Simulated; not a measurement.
# ZrS (rocksalt): exact exchange against the cheap answer, part 2 of 4

Aim: see how the gap and pressure of ZrS (rocksalt) move with the amount and range of exact exchange, and what each run costs.

DFT at several levels, plane waves, PAW. Earlier steps stand in the parts before.

## (3) HSE06 form (screening 0.15 Å⁻¹)

input.yaml reads:

```yaml
crystal:
  lattice:
    - [0.0, 2.6250004535, 2.6250004535]
    - [2.6250004535, 0.0, 2.6250004535]
    - [2.6250004535, 2.6250004535, 0.0]
  atoms:
    - { symbol: Zr, position: [0.5, 0.5, 0.5] }
    - { symbol: S, position: [0.0, 0.0, 0.0] }
basis:
  ecutwfc: 420
  ecutrho_ratio: 4
kpoints:
  mp_grid: { grid: [6, 6, 6] }
hamiltonian:
  xc: { preset: hse06, exx: { coeff: 0.25, omega: 0.15 } }
scf:
  occupations: { method: gaussian, width: 0.05 }
  n_extra_bands: 13
output:
  forces: true
  stress: true
  eigenvalues: true
  populations: true
  dos: { projected: true, de: 0.02 }
  write_density: true
  write_potential: true
  elf: true
  volumetric_format: npy
```

The run is started by

```
dft run input.yaml --threads 4 --pin off --max-ram 8192MiB --backend cpu --events-out ev --progress --plain --runs-dir out
```

What it wrote:

```text
Warning: output.stress: scf.convergence.dr2_threshold = 1e-7 eV (the SCF's general default) is looser than the 2e-10 eV advised for a printed stress (1e-10 eV for each atom of the cell: 2). What an SCF threshold leaves in a stress goes as its square root, and in the free energy as the threshold itself, and one threshold admits the most on a small cell: of the crystals measured, under no hybrid functional and no lock of the moments, on runs that ended without the residual-converged pass, on stresses that held no estimate of that error, the worst erred by over 100 MPa in a component at 1e-7 eV an atom and by under 5 at 1e-10. Set scf.convergence.dr2_threshold to 2e-10 eV or tighter. The threshold is an SCF's pass mark: one that does not reach it within its budget of iterations ends unconverged, or closes short of it on a stop that the run arms, and scf.convergence.dr2_threshold's page says what that costs each kind of run
Warning: output.stress: scf.exx.energy_threshold = 1e-6 eV is looser than the 2e-8 eV advised for a stress under a hybrid functional (1e-8 eV for each atom of the cell: 2). Every SCF of the exchange loop can meet its threshold on dr2 while the loop round them stops early: no threshold on dr2 bounds what that leaves in the stress. Set scf.exx.energy_threshold to 2e-8 eV or tighter. The threshold is the loop's pass mark: a loop that does not reach it within its budget of cycles ends unconverged, and scf.exx.energy_threshold's page has the law
Warning: RAYON_NUM_THREADS=4 ignored (pool sized by the plan → 4); use --threads N
scf.n_extra_bands = 13 over 9 filled bands (N_el = 18.0): the run solves 22 bands
Engine: dft, aarch64-unknown-linux-gnu
Pseudopotentials: kind: paw
Pseudopotential: Zr, paw, valence charge 12, recommended cutoff 420 eV (normal), Zr.paw
Pseudopotential: S, paw, valence charge 6, recommended cutoff 420 eV (normal), S.paw
Functional definition: unnamed
  parameter a_1 = 0.25
  parameter omega_1 = 0.15/angstrom
  exchange = pbe_x + (-a_1)*pbe_x_sr(omega_1) + a_1*exact_x_sr(omega_1)
  correlation = pbe_c
Crystal: 2 atoms, lattice volume = 36.176 Å³
Basis set: ecut = 420 eV, 725 PW (Γ), exchange–correlation on 50×50×50 points (8 copies of the dense FFT grid, shifted against one another)
Bands: 22, of which v1, the nominal top of the filled ones, is band 9 counted from 1 (8 counted from 0)
Symmetry: 48 space group operations
Space group: Fm-3m (ITA 225), of the structure as read, at distance tolerance 3.3e-5 Å
k-points: 16 of 216
Non-local potential: Zr, projectors of the file, l = 0: 3, l = 1: 2, l = 2: 2, l = 3: 2
Non-local potential: S, projectors of the file, l = 0: 2, l = 1: 2, l = 2: 2
PAW form: soft (Blöchl's): semilocal exchange-correlation on the pseudo side does not see the compensation charge
PAW frozen core: Zr, regenerated for the run's functional, and the local potential with it (the file was generated under x = pbe(κ = 0.804, μ = 0.2195149727645171), c = pbe(β = 0.06672455060314922))
PAW frozen core: S, regenerated for the run's functional, and the local potential with it (the file was generated under x = pbe(κ = 0.804, μ = 0.2195149727645171), c = pbe(β = 0.06672455060314922))
PAW one-centre angular grid: Zr, 590 points (default); XC on 64 Gauss nodes
PAW one-centre angular grid: S, 110 points (default); XC on 64 Gauss nodes
Initial density: superposition of atomic densities (neutral atoms: chi_scale 0, normalization atom), corrected by the library's trained network
Initial wavefunctions: pseudopotential atomic-orbital guess
Functional: x = pbe(κ = 0.804, μ = 0.2195149727645171), c = pbe(β = 0.06672455060314922), warm-up for x = pbe(κ = 0.804, μ = 0.2195149727645171) + 0.25 (exact − pbe) at short range (hse, ω = 0.15 Å⁻¹), c = pbe(β = 0.06672455060314922)
SCF iter   1: F=—  HF=-5088.638912 eV  |F-HF|=—  |Δ(HF+E_count)|=         —  Δρ=3.21e-3  dr2=4.03e-3  ethr=1.77e-3  ⟨swp⟩=8.6  Hψ=1699  notcnv=0
preconditioner: auto → Kerker (q_TF=auto, 2.429 Å⁻¹)  [metal: Δε(μ)=0.048 eV  Ē_g=15.257 eV  σ=0.050 eV  W_gap=0.42  n_scr=14 (ndim 8)  ℏωp=19.5 eV  f_vac=0.000  D(μ)=3.94/eV (n_scr^D=58)]
SCF iter   2: F=—  HF=-5088.637513 eV  |F-HF|=—  |Δ(HF+E_count)|=   1.40e-3  Δρ=1.76e-3  dr2=1.18e-3  ethr=2.24e-5  ⟨swp⟩=3.2  Hψ=628  notcnv=0  defer=8
iter 3 solved again at ethr=2.37e-7 eV; its pass at ethr=6.54e-6 eV (dr2=4.27e-5 eV) is discarded
SCF iter   3: F=—  HF=-5088.637376 eV  |F-HF|=—  |Δ(HF+E_count)|=   1.37e-4  Δρ=3.47e-4  dr2=4.35e-5  ethr=2.37e-7  ⟨swp⟩=3.1  Hψ=1136  notcnv=0  defer=1
SCF iter   4: F=—  HF=-5088.637374 eV  |F-HF|=—  |Δ(HF+E_count)|=   1.35e-6  Δρ=6.52e-5  dr2=1.38e-6  ethr=2.37e-7  ⟨swp⟩=2.1  Hψ=508  notcnv=0  defer=1
SCF iter   5: F=—  HF=-5088.637375 eV  |F-HF|=—  |Δ(HF+E_count)|=   5.96e-7  Δρ=2.04e-5  dr2=1.01e-7  ethr=7.68e-9  ⟨swp⟩=2.9  Hψ=538  notcnv=0  defer=1
SCF iter   6: F=—  HF=-5088.637375 eV  |F-HF|=—  |Δ(HF+E_count)|=   5.92e-8  Δρ=3.41e-6  dr2=3.84e-9  ethr=5.59e-10  ⟨swp⟩=2.9  Hψ=535  notcnv=0  defer=1
SCF iter   7: F=-5088.637375 eV  HF=-5088.637375 eV  |F-HF|=5.18e-11  |Δ(HF+E_count)|=  6.72e-10  Δρ=5.47e-7  dr2=6.58e-11  ethr=2.13e-11  ⟨swp⟩=3.0  Hψ=553  notcnv=0  defer=1
SCF 1 converged in 7 iterations: F = -5088.637375 eV  dr2 = 6.58e-11
Initial density: handed on by an earlier stage of this run
Initial wavefunctions: those handed on with the density
Functional: x = pbe(κ = 0.804, μ = 0.2195149727645171) + 0.25 (exact − pbe) at short range (hse, ω = 0.15 Å⁻¹), c = pbe(β = 0.06672455060314922)
Exchange kernel: α = 0.2500, screened, ω = 0.1500 Å⁻¹, Wigner–Seitz truncation, v(0) = 1973.3055 eV·Å³, q-mesh 6×6×6, nearest image of the exchange supercell L = 22.27 Å, pair-density grid 15×15×15, without the augmentation charges, whose exchange is taken in its separable form by FFT convolution over the k-point mesh (sized by the pseudopotential files, 24×24×24 at the most), smooth part of the exact exchange by density-matrix convolution
Frozen-core exchange: fock
iter 1 solved again at ethr=2.30e-4 eV; its pass at ethr=1.00e-1 eV (dr2=4.14e-2 eV) is discarded
SCF iter   1: F=—  HF=-5091.492427 eV  |F-HF|=—  |Δ(HF+E_count)|=         —  Δρ=8.14e-3  dr2=4.31e-2  ethr=2.30e-4  ⟨swp⟩=4.6  Hψ=1502  notcnv=0
preconditioner: auto → none  [insulator: Δε(μ)=0.115 eV  Ē_g=17.182 eV  σ=0.050 eV  W_gap=0.53  n_scr=14 (ndim 8)  ℏωp=19.5 eV  f_vac=0.000  D(μ)=3.44/eV (n_scr^D=58)]
SCF iter   2: F=—  HF=-5091.480458 eV  |F-HF|=—  |Δ(HF+E_count)|=   1.20e-2  Δρ=2.82e-3  dr2=2.88e-3  ethr=2.30e-4  ⟨swp⟩=3.3  Hψ=857  notcnv=0
SCF iter   3: F=—  HF=-5091.479473 eV  |F-HF|=—  |Δ(HF+E_count)|=   9.85e-4  Δρ=1.17e-3  dr2=3.94e-4  ethr=1.52e-5  ⟨swp⟩=2.6  Hψ=529  notcnv=0  defer=1
SCF iter   4: F=—  HF=-5091.479437 eV  |F-HF|=—  |Δ(HF+E_count)|=   3.57e-5  Δρ=5.00e-4  dr2=9.52e-5  ethr=1.85e-6  ⟨swp⟩=2.5  Hψ=516  notcnv=0  defer=3
SCF iter   5: F=—  HF=-5091.479487 eV  |F-HF|=—  |Δ(HF+E_count)|=   4.95e-5  Δρ=1.14e-4  dr2=2.16e-5  ethr=3.54e-7  ⟨swp⟩=2.7  Hψ=522  notcnv=0  defer=4
SCF iter   6: F=-5091.479617 eV  HF=-5091.479619 eV  |F-HF|=1.33e-6  |Δ(HF+E_count)|=   1.32e-4  Δρ=8.10e-5  dr2=1.89e-6  ethr=1.36e-8  ⟨swp⟩=3.8  Hψ=872  notcnv=0  defer=3
SCF 2 stopped early in 6 iterations: F = -5091.479617 eV  dr2 = 1.89e-6
hybrid outer 1: dexx = +6.238e-3 eV, tail = 1.71e-5 eV
Exchange kernel: α = 0.2500, screened, ω = 0.1500 Å⁻¹, Wigner–Seitz truncation, v(0) = 1973.3055 eV·Å³, q-mesh 6×6×6, nearest image of the exchange supercell L = 22.27 Å, pair-density grid 15×15×15, without the augmentation charges, whose exchange is taken in its separable form by FFT convolution over the k-point mesh (sized by the pseudopotential files, 24×24×24 at the most), smooth part of the exact exchange by density-matrix convolution
Frozen-core exchange: fock
SCF iter   1: F=—  HF=-5091.479613 eV  |F-HF|=—  |Δ(HF+E_count)|=         —  Δρ=3.30e-5  dr2=2.49e-7  ethr=2.31e-7  ⟨swp⟩=5.1  Hψ=933  notcnv=0
preconditioner: auto → Kerker (q_TF=auto, 2.429 Å⁻¹)  [metal: Δε(μ)=0.046 eV  Ē_g=17.076 eV  σ=0.050 eV  W_gap=0.48  n_scr=14 (ndim 8)  ℏωp=19.5 eV  f_vac=0.000  D(μ)=2.99/eV (n_scr^D=26)]
SCF iter   2: F=—  HF=-5091.479613 eV  |F-HF|=—  |Δ(HF+E_count)|=   9.73e-8  Δρ=2.10e-5  dr2=7.95e-8  ethr=1.30e-9  ⟨swp⟩=3.6  Hψ=617  notcnv=0  defer=2
SCF iter   3: F=-5091.479613 eV  HF=-5091.479613 eV  |F-HF|=0.00e0  |Δ(HF+E_count)|=   8.97e-9  Δρ=2.21e-6  dr2=2.03e-9  ethr=4.14e-10  ⟨swp⟩=2.6  Hψ=523  notcnv=0  defer=6
SCF 3 converged in 3 iterations: F = -5091.479613 eV  dr2 = 2.03e-9
  Residual-converged pass: ⟨swp⟩=3.0  Hψ=653  notcnv=0  max |occ|·‖R‖ = 1.9e-6 eV (tolerance 2.0e-6 eV)  dr2=2.14e-9  dr2_onsite=4.04e-10  max |Δocc| = 1.2e-10
hybrid outer 2: dexx = +2.092e-7 eV, tail = 1.37e-8 eV, Δε = 2.22e-3 eV (about 2.74e-4 eV left of the loop's levels)
hybrid SCF converged: 2 outer / 9 inner (+7 warm-up), last move |dexx| = 2.09e-7 eV, tail = 1.37e-8 eV
Stability not checked: this state was not tested for a lower state beside it, because the functional holds exact exchange (a hybrid, or Hartree-Fock), whose exchange loop this test does not read (fock_operator; see scf.lower_state_search)
Free energy (F): -5091.479613 eV
Frozen-core exchange: fock
Harris-Foulkes:  -5091.479613 eV  (|F-HF|=0.00e0)
Internal energy: -5091.475862 eV  (E = F + TS)
E sigma→0 (E₀):  -5091.477737 eV
Entropy (-TS):   -0.003751 eV (-1.876 meV/atom)
Fermi energy:    14.889849 eV
--- Per-component energies (eV) ---
  E_band       = -104.951904
  E_kinetic    = 442.913589
  E_local      = -693.167543  (includes V_loc(G=0)·N_el)
  E_nonlocal   = 106.236186
  E_hartree    = 217.223364
  E_xc         = -207.178721
  E_vxc        = -222.630561  (∫ρ·V_xc dr)
  E_exx        = -44.789248  (= α·E_x^exact, valence–valence)
  E_paw        = -3565.245951  (= ΣΔE_a)
  E_vpaw       = -83.171644  (= ΣTr[D̂ρ^β])
  E_aug_tail   = 0.000026  (compensation charges beyond the density's cutoff)
  E_ewald      = -1346.979234
  E_core_change = -0.488330  (= ΣΔE_core)
  E_smearing   = -0.003751  (= −TS)
  E_closure    = 0.000001  (closes the sum)
  Σ components = -5091.479613   (vs F -5091.479613, Δ=0.00e0)
--- Forces (eV/Å), atoms counted from 1 ---
  atom   1  Zr     0.00000000    -0.00000000     0.00000000
  atom   2  S     -0.00000000     0.00000000    -0.00000000
  max |Σ_I F_I| component: 3.30e-29 eV/Å
--- Stress (GPa, compression-positive) ---
       -4.611864      -0.000000       0.000000
       -0.000000      -4.611864       0.000000
       -0.000000       0.000000      -4.611864
  P = ⅓ Tr σ = -4.6119 GPa (-46.119 kbar)
--- Band table (eV; the first three rows and the last of 16) ---
  k-point 0: bands = ["-39.2714", "-15.8363", "-15.8363", "-15.8363", "-3.2709", "10.3713", "10.3713", "10.3713", "13.0607", "13.0607", "13.0607", "14.2510", "14.2510", "17.0505", "22.2791", "27.9279", "27.9279", "27.9279", "32.1633", "32.1633", "32.1633", "32.5329"]
  k-point 1: bands = ["-39.2635", "-15.9449", "-15.8445", "-15.8445", "-2.8958", "8.6419", "9.3295", "9.3295", "13.6807", "13.7561", "13.7561", "15.8938", "15.8938", "18.4751", "23.3120", "26.2530", "26.4791", "26.4791", "29.9053", "29.9053", "33.0775", "34.8517"]
  k-point 2: bands = ["-39.2478", "-16.1540", "-15.8603", "-15.8603", "-2.0477", "6.3624", "8.1448", "8.1448", "14.7927", "15.3526", "15.3526", "18.8532", "18.8532", "19.2614", "23.3634", "23.3634", "23.8532", "27.7418", "27.7418", "28.2772", "33.3414", "34.7752"]
  k-point 15: bands = ["-39.2291", "-16.1162", "-16.0166", "-15.9764", "-2.0704", "7.4208", "7.9015", "8.1125", "13.0359", "16.3868", "16.7583", "17.6639", "17.9260", "20.9417", "23.1494", "24.6515", "26.2004", "27.2468", "27.7582", "28.7150", "31.9966", "33.7345"]
--- Löwdin populations: 2 sites ---
  site symbol       q [e]
     0     Zr     11.6278
     1      S      6.2068
  spilling = 0.009188 (of n_electrons = 18.000000)
```

It took 10 s on 4 threads of Arm Neoverse V1, shared host; peak memory 1.1 GiB.

This gives: volume 18.088 Å³/atom, pressure -4.61 GPa, metallic.

The density of states, summed over windows 1 eV wide (Fermi level at zero):

```csv
from,to,total,Zr 4d,S 3p,Zr 5s
-7,-6,2.86,0.71,2.07,0.01
-6,-5,0.59,0.10,0.48,0.00
-5,-4,0.02,0.00,0.01,0.00
-4,-3,0.08,0.07,0.01,0.00
-3,-2,0.32,0.27,0.04,0.00
-2,-1,0.65,0.54,0.06,0.01
-1,0,1.02,0.82,0.09,0.02
0,1,1.25,1.05,0.08,0.02
1,2,2.08,1.74,0.15,0.04
2,3,2.40,1.87,0.21,0.12
3,4,1.79,0.88,0.21,0.17
4,5,0.67,0.19,0.09,0.12
5,6,0.82,0.15,0.12,0.21
```

Below -7 eV the file holds 2.5 more states, down to its end at -10 eV.

The projection uses the shells of the potentials' files: it has no valence p orbitals on Zr, so such weight is missing from the shares.

Axes a, b and c in the maps are those of this run's conventional cell (a, b, c = 5.250, 5.250, 5.250 Å).

Density in a lattice plane of the grid's cell (edges 5.25 and 5.25 Å, at 0.000 of the third edge), which holds Zr and S.

Ten even steps from ' ' (-0.04 e/Å³) to '@' (3.91 e/Å³):
```
....::::....  ..::++@@@@@@@@@@++::..  ....::::..
::::::::....    ..--**%%%%%%**--..    ....::::::
::::......        ..::--==--::..        ......::
......                ......                ....
..                      ..                      
....                ..........                ..
==--::..        ......::::::......        ..::--
%%%%**--..    ....::::::::::::::....    ..--**%%
@@@@@@++::..  ....::::......::::....  ..::++@@@@
**%%@@**::......::::::..  ..::::::......::**@@%%
@@@@@@++::..  ....::::......::::....  ..::++@@@@
%%%%**--..    ....::::::::::::::....    ..--**%%
==--::..        ......::::::......        ..::--
....                ..........                ..
..                      ..                      
......                ......                ....
::::......        ..::--==--::..        ......::
::::::::....    ..--**%%%%%%**--..    ....::::::
....::::....  ..::++@@@@@@@@@@++::..  ....::::..
  ..::::::......::**@@%%**%%@@**::......::::::..
```
Columns run along the first of these edges and rows up along the second, over one cell in 24 and 20 even steps from the bottom left corner. Atoms in the plane (fractional): Zr at (0.00, 0.50), Zr at (0.50, 0.00), S at (0.00, 0.00), S at (0.50, 0.50).

ELF in the same plane.

Ten even steps from ' ' (0.02) to '@' (0.83):
```
..--##@@@@##--..++%%@@**--**@@%%++..--##@@@@##--
##%%@@@@@@**--..--##@@@@%%@@@@##--..--**@@@@@@%%
@@@@@@@@%%++::....--**######**--....::++%%@@@@@@
%%%%##**++--::........::::::........::--++**##%%
------::::::::::::::----------::::::::::::::----
::::........::--++**##%%%%%%##**++--::........::
####**--....::++%%@@@@@@@@@@@@@@%%++::....--**##
%%@@@@##--..--**@@@@@@%%##%%@@@@@@**--..--##@@@@
--**@@%%++..--##@@@@##--..--##@@@@##--..++%%@@**
  ::%%@@++::--##@@@@++      ++@@@@##--::++@@%%::
--**@@%%++..--##@@@@##--..--##@@@@##--..++%%@@**
%%@@@@##--..--**@@@@@@%%##%%@@@@@@**--..--##@@@@
####**--....::++%%@@@@@@@@@@@@@@%%++::....--**##
::::........::--++**##%%%%%%##**++--::........::
------::::::::::::::----------::::::::::::::----
%%%%##**++--::........::::::........::--++**##%%
@@@@@@@@%%++::....--**######**--....::++%%@@@@@@
##%%@@@@@@**--..--##@@@@%%@@@@##--..--**@@@@@@%%
..--##@@@@##--..++%%@@**--**@@%%++..--##@@@@##--
    ++@@@@##--::++@@%%::  ::%%@@++::--##@@@@++  
```
Columns run along the first of these edges and rows up along the second, over one cell in 24 and 20 even steps from the bottom left corner. Atoms in the plane (fractional): Zr at (0.00, 0.50), Zr at (0.50, 0.00), S at (0.00, 0.00), S at (0.50, 0.50).

Both are smooth fields of the valence electrons: close to the nuclei they are not physical.

Outside the cores ELF peaks at 0.84 in the shell around S, 0.8 Å from S.

(Continued in part 3 of 4.)
